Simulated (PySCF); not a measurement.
# CH7NPSi+: runs on many settings

Which settings matter for CH7NPSi+ (`C=N[SiH2][PH3+]`)?

Computed with PySCF 2.14.0, with density-fitted response routines of our own, on a single molecule, in the gas phase or a continuum. Atoms count from 0, in the outputs and in this text.

## (1) Starting geometry

11 atoms, charge 1, multiplicity 1; geometry from: GFN2-xTB.

Bonds of the start (Å): C0–N1 1.26, N1–Si2 1.70, Si2–P3 2.38, C0–H4 1.09, C0–H5 1.09, Si2–H6 1.46, Si2–H7 1.46, P3–H8 1.38, P3–H9 1.38, P3–H10 1.38.

## (2) Excited states and response: HF/aug-pcSseg-1 in tetrahydrofuran

The job: settings as JSON, then the geometry in Å.

```
{"job": {"kind": "uv", "xc": "HF", "basis": "aug-pcSseg-1", "solvent": "tetrahydrofuran", "nstates": 25, "ntriplets": 2, "tda": false}, "charge": 1, "multiplicity": 1}
C     -2.226759     0.867172     0.077562
N     -1.063892     0.423482    -0.085738
Si    -0.123545    -0.965497     0.192384
P      1.848211    -0.007129    -0.736364
H     -3.044261     0.315320     0.539389
H     -2.449458     1.875378    -0.261350
H      0.286948    -1.223878     1.564901
H     -0.354573    -2.095387    -0.695689
H      3.011325    -0.745342    -0.781870
H      2.330400     1.146297    -0.157718
H      1.791028     0.412254    -2.047236
```

With the program's defaults for keys left out, this is: TDDFT HF/aug-pcSseg-1, vertical, IEF-PCM tetrahydrofuran (non-equilibrium linear response), core orbitals frozen in the response.

Run with:

```console
> OMP_NUM_THREADS=1 python probes_run.py task.json out
```

This one command runs all jobs of the session in turn.

Output:

```text
final grid: 83656 points
cycle   1  E = -725.7574529758  dE =  4.910e-01  |g| = 4.718e-01  |ddm| = 3.566e+00
cycle   2  E = -725.8370278957  dE = -7.957e-02  |g| = 1.844e-01  |ddm| = 9.679e-01
cycle   3  E = -725.8453800237  dE = -8.352e-03  |g| = 7.059e-02  |ddm| = 3.728e-01
cycle   4  E = -725.8470174719  dE = -1.637e-03  |g| = 1.967e-02  |ddm| = 1.626e-01
cycle   5  E = -725.8471625311  dE = -1.451e-04  |g| = 3.801e-03  |ddm| = 5.807e-02
cycle   6  E = -725.8471738236  dE = -1.129e-05  |g| = 1.260e-03  |ddm| = 1.989e-02
cycle   7  E = -725.8471750063  dE = -1.183e-06  |g| = 4.678e-04  |ddm| = 5.741e-03
cycle   8  E = -725.8471751488  dE = -1.425e-07  |g| = 1.665e-04  |ddm| = 1.638e-03
cycle   9  E = -725.8471751782  dE = -2.944e-08  |g| = 5.442e-05  |ddm| = 7.996e-04
cycle  10  E = -725.8471751817  dE = -3.444e-09  |g| = 1.314e-05  |ddm| = 2.795e-04
cycle  11  E = -725.8471751819  dE = -1.980e-10  |g| = 3.544e-06  |ddm| = 6.205e-05
converged SCF energy = -725.8471751819

Static polarisability (au): isotropic 79.035, principal 62.777 76.041 98.288

Singlet excitations
state   eV       nm        f      main configurations
  1   4.4719    277.3   0.00018   H->L+9 0.28, H->L+7 0.22, H->L+16 0.10
  2   6.9974    177.2   0.10067   H->L+8 0.32, H->L+1 0.27, H->L+11 0.11
  3   7.8618    157.7   0.57093   H-1->L+9 0.17, H-1->L+7 0.15, H->L 0.13
  4   8.2518    150.3   0.09752   H->L 0.33, H->L+2 0.10, H-1->L+9 0.09
  5   8.3776    148.0   0.10138   H->L+1 0.20, H->L+17 0.15, H->L+14 0.10
  6   8.5568    144.9   0.00815   H->L+12 0.23, H->L+19 0.09
  7   8.7972    140.9   0.00049   H->L+3 0.38, H->L+10 0.14, H-1->L+8 0.09
  8   8.8622    139.9   0.04293   H->L+2 0.30, H->L+6 0.20, H->L+5 0.14
  9   8.9331    138.8   0.00928   H->L+5 0.21, H->L+1 0.14, H->L+11 0.10
 10   8.9662    138.3   0.05305   H->L+3 0.21, H->L+12 0.14, H-1->L+8 0.12
 11   9.2882    133.5   0.20233   H->L+4 0.23, H->L+1 0.10, H->L+6 0.09
 12   9.4256    131.5   0.09659   H->L 0.23, H->L+2 0.16, H->L+5 0.11
 13   9.6857    128.0   0.02181   H->L+10 0.29, H->L+9 0.22, H->L+3 0.17
 14   9.8221    126.2   0.00064   H-1->L 0.15, H-1->L+6 0.15, H-1->L+2 0.12
 15   9.9001    125.2   0.00762   H-2->L+9 0.10, H-2->L+7 0.09
 16   9.9458    124.7   0.39729   H-2->L+8 0.13, H->L+13 0.12, H->L+1 0.09
 17   9.9816    124.2   0.07619   H->L+4 0.18, H->L+6 0.15, H->L+5 0.12
 18   9.9988    124.0   0.00118   H->L+7 0.56
 19  10.1624    122.0   0.00099   H-1->L 0.24
 20  10.2013    121.5   0.01317   H->L+11 0.28, H->L+13 0.19
 21  10.3685    119.6   0.16083   H-3->L+1 0.15, H-3->L+8 0.14
 22  10.5419    117.6   0.20439   H-2->L+14 0.12, H->L+18 0.09
 23  10.5599    117.4   0.01572   H-2->L+12 0.16, H-1->L+2 0.14, H->L+9 0.13
 24  10.5839    117.1   0.35197   H->L+18 0.18, H-2->L+1 0.12, H->L+20 0.08
 25  10.6747    116.1   0.04830   H-1->L+2 0.18

Triplet excitations (Tamm-Dancoff, eV): 3.9113 4.5344
```

Run time: 10 s. Hardware: 1 thread of Arm Neoverse V2, shared host; peak memory 0.72 GiB.

The orbitals next to the gap, with their largest atomic shares:

```csv
orbital,eV,atoms
HOMO−3,-15.37,"Si2 31 %, H7 16 %, H6 16 %"
HOMO−2,-14.23,"P3 43 %, Si2 22 %, N1 9 %"
HOMO−1,-13.24,"N1 46 %, C0 26 %, Si2 12 %"
HOMO,-11.30,"N1 54 %, C0 15 %, Si2 8 %"
LUMO,0.44,"H9 17 %, H10 17 %, H8 17 %"
LUMO+1,0.60,"Si2 35 %, H4 22 %, P3 9 %"
LUMO+2,0.79,"Si2 37 %, H5 27 %, H8 10 %"
```

With each of the 25 states as a Gaussian band of 0.4 eV half-width at 1/e, the curve within the window shown has maxima at 157 nm (ε 26,000), 119 nm (ε 33,000) L/(mol cm). Beyond the last state computed it falls off for lack of states. The curve at chosen wavelengths:

(nm, ε (L/mol/cm)): (113, 10082), (121, 30825), (130, 17278), (138, 10663), (146, 10317), (154, 23738), (163, 16234), (171, 4987), (179, 4053), (188, 1489), (196, 245), (204, 21), (212, 1), (221, 0), (229, 0), (237, 0), (245, 1), (254, 3), (262, 5), (270, 7), (279, 7), (287, 6), (295, 5), (303, 3), (312, 2), (320, 1)

Further results of this job:

```csv
property,computed
polarisability (Å³),11.71
HOMO–LUMO gap (eV),11.74
−ε(HOMO) (eV),11.30
```

## (3) Ultraviolet spectrum: PBE0/cc-pVTZ in chloroform

Settings changed since step 2:

```diff
@@ -1,2 +1,2 @@
-{"job": {"kind": "uv", "xc": "HF", "basis": "aug-pcSseg-1", "solvent": "tetrahydrofuran", "nstates": 25, "ntriplets": 2, "tda": false}, "charge": 1, "multiplicity": 1}
+{"job": {"kind": "uv", "xc": "PBE0", "basis": "cc-pVTZ", "solvent": "chloroform", "nstates": 1, "ntriplets": 0, "tda": false, "scf": {"conv": 1e-11}}, "charge": 1, "multiplicity": 1}
 C     -2.226759     0.867172     0.077562
```

Level: TDDFT PBE0/cc-pVTZ, vertical, IEF-PCM chloroform (non-equilibrium linear response), core orbitals frozen in the response.

Output:

```text
final grid: 83656 points
cycle   1  E = -727.3563112550  dE =  4.064e-01  |g| = 3.786e-01  |ddm| = 5.912e+00
cycle   2  E = -727.3134332100  dE =  4.288e-02  |g| = 5.889e-01  |ddm| = 1.232e+00
cycle   3  E = -727.3879898318  dE = -7.456e-02  |g| = 8.524e-02  |ddm| = 7.407e-01
cycle   4  E = -727.3895563580  dE = -1.567e-03  |g| = 2.520e-02  |ddm| = 1.459e-01
cycle   5  E = -727.3897088389  dE = -1.525e-04  |g| = 6.728e-03  |ddm| = 4.656e-02
cycle   6  E = -727.3897195035  dE = -1.066e-05  |g| = 8.786e-04  |ddm| = 1.277e-02
cycle   7  E = -727.3897197188  dE = -2.153e-07  |g| = 1.953e-04  |ddm| = 1.929e-03
cycle   8  E = -727.3897197303  dE = -1.149e-08  |g| = 3.162e-05  |ddm| = 4.181e-04
cycle   9  E = -727.3897197307  dE = -3.668e-10  |g| = 1.049e-05  |ddm| = 9.341e-05
cycle  10  E = -727.3897197307  dE = -3.593e-11  |g| = 2.341e-06  |ddm| = 2.754e-05
cycle  11  E = -727.3897197307  dE = -3.183e-12  |g| = 4.322e-07  |ddm| = 7.059e-06
converged SCF energy = -727.3897197307

Static polarisability (au): isotropic 80.975, principal 60.256 78.013 104.656

Singlet excitations
state   eV       nm        f      main configurations
  1   3.8352    323.3   0.00029   H->L 0.98
```

Wall time 16 s (1 thread of Arm Neoverse V2, shared host); peak memory 0.91 GiB.

In short: HOMO -8.32 eV, LUMO -2.44 eV; lowest singlet 3.84 eV.

## (4) NMR shieldings: BP86/6-31G*

Settings changed since step 3:

```diff
@@ -1,2 +1,2 @@
-{"job": {"kind": "uv", "xc": "PBE0", "basis": "cc-pVTZ", "solvent": "chloroform", "nstates": 1, "ntriplets": 0, "tda": false, "scf": {"conv": 1e-11}}, "charge": 1, "multiplicity": 1}
+{"job": {"kind": "nmr", "xc": "BP86", "basis": "6-31G*", "pop": false}, "charge": 1, "multiplicity": 1}
 C     -2.226759     0.867172     0.077562
```

Level: GIAO BP86/6-31G* NMR shielding, non-relativistic, gas phase.

Output:

```text
coarse grid: 9736 points
cycle   1  E = -727.6684530128  dE =  4.703e-01  |g| = 4.128e-01  |ddm| = 3.008e+00
cycle   2  E = -727.3862342119  dE =  2.822e-01  |g| = 1.104e+00  |ddm| = 1.905e+00
cycle   3  E = -727.7063513259  dE = -3.201e-01  |g| = 1.291e-01  |ddm| = 1.590e+00
cycle   4  E = -727.7096241110  dE = -3.273e-03  |g| = 7.163e-02  |ddm| = 1.843e-01
cycle   5  E = -727.7110447861  dE = -1.421e-03  |g| = 1.685e-02  |ddm| = 9.203e-02
cycle   6  E = -727.7111506999  dE = -1.059e-04  |g| = 2.641e-03  |ddm| = 2.647e-02
cycle   7  E = -727.7111530543  dE = -2.354e-06  |g| = 5.440e-04  |ddm| = 4.502e-03
final grid: 83656 points
cycle   8  E = -727.6419174827  dE = -7.803e-06  |g| = 4.428e-03  |ddm| = 1.255e-02
cycle   9  E = -727.6419054809  dE =  1.200e-05  |g| = 7.942e-03  |ddm| = 1.396e-02
cycle  10  E = -727.6419220457  dE = -1.656e-05  |g| = 1.784e-03  |ddm| = 1.012e-02
cycle  11  E = -727.6419227226  dE = -6.769e-07  |g| = 3.581e-04  |ddm| = 1.589e-03
cycle  12  E = -727.6419227620  dE = -3.946e-08  |g| = 6.661e-05  |ddm| = 4.837e-04
cycle  13  E = -727.6419227637  dE = -1.646e-09  |g| = 8.970e-06  |ddm| = 1.154e-04
cycle  14  E = -727.6419227637  dE = -3.251e-11  |g| = 1.656e-06  |ddm| = 1.581e-05
converged SCF energy = -727.6419227637

GIAO shielding tensors (ppm)
atom      isotropic    diamagn.    paramagn.     s11        s22        s33       span
  0 C       15.114     254.881    -239.767    -55.913    -44.559    145.813    201.726
  1 N      -40.619     322.683    -363.302   -341.918    -59.203    279.263    621.181
  2 Si     392.130     881.409    -489.279    318.303    409.892    448.195    129.892
  3 P      527.691     967.952    -440.261    510.518    532.676    539.879     29.362
  4 H       23.128      27.626      -4.498     21.699     22.492     25.192      3.493
  5 H       23.215      28.348      -5.134     22.168     22.917     24.559      2.391
  6 H       25.338      28.191      -2.853     21.987     24.635     29.393      7.407
  7 H       25.348      27.809      -2.461     22.029     24.646     29.369      7.340
  8 H       28.168      27.971       0.197     24.056     24.596     35.853     11.797
  9 H       28.065      29.186      -1.121     24.407     24.722     35.067     10.661
 10 H       28.064      28.855      -0.791     24.401     24.720     35.071     10.670
```

Wall time 9.5 s (1 thread of Arm Neoverse V2, shared host); peak memory 0.42 GiB.

The references, computed at this level on geometries of the same kind, shield at (ppm): 1H TMS 32.35, 13C TMS 192.2, 29Si TMS 404.2, 15N NH3 258.8, 31P PH3 612.1. Their shielding less the atom's gives the shift. The references are single molecules in the gas phase, so shifts against H2O, NH3, PH3, H3PO4 or CFCl3 are not on the usual liquid scales and can be off by tens of ppm. Atoms listed in one row are averaged.

```csv
atoms,environment,σ (ppm),δ (ppm)
C0,C=N carbon,15.1,177.1
H4,hydrogen on a C=N carbon,23.13,9.22
H5,hydrogen on a C=N carbon,23.21,9.13
"H6, H7","hydrogen on a silicon bonded to N, P",25.34,7.00
"H8, H9, H10",hydrogen on a phosphorus bonded to Si,28.10,4.25
N1,imine nitrogen,-40.6,299.4
Si2,"silicon bonded to N, P, 2 H",392.1,12.1
P3,"phosphorus bonded to Si, 3 H",527.7,84.4
```

The fields below are evaluated on a grid from the run's orbitals.

Frontier orbitals at BP86/6-31G*, with the share of their density that lies nearest to each atom:

```csv
orbital,energy (eV),lies on
HOMO,-10.37,"N1 61 %; H4, H5 about 10 % each; Si2 6 %"
LUMO,-6.76,"C0 40 %; N1 27 %; H4, H5 about 7 % each"
```

ELF in a plane through or near 7 of the atoms.

Ten even steps from ' ' (0.00) to '@' (1.00):
```
                                                        
                                                        
                                                        
                                                        
                      ..::----::                        
                      ..--====--..                      
          ......      ::..  ....::..      ::::          
        **@@%%**------==  ####..**==    **@@@@++        
      ==@@@@@@@@####%%%%::****::%%++..==@@@@@@@@--      
      **@@@@@@@@%%--**@@##..--%%%%##==##@@@@@@@@--      
      ==%%@@@@@@..##++****::######**++**##@@%%==        
        --++++++..++..==--..##@@####==..****::          
          ..::--==++====..  **@@##--++@@@@@@==          
            ..::--====::    --**::  **@@@@@@%%..        
                ......              ++@@@@@@%%..        
                                    --%%@@%%==          
                                                        
                                                        
                                                        
                                                        
```
The map spans 11.5 Å across and 8.8 Å up, centred on the molecule. Atoms in the plane (x, y in Å): C0 (2.4, -0.5), N1 (1.1, -0.2), Si2 (0.0, 1.1), P3 (-1.9, -0.4), H4 (3.1, 0.3), H5 (2.7, -1.5), H8 (-3.1, 0.2).

On the surface of density 0.002 e/bohr³ the electrostatic potential runs from 3.52 V near N1 to 6.01 V near H8.

(Part 1 of 2 ends here.)
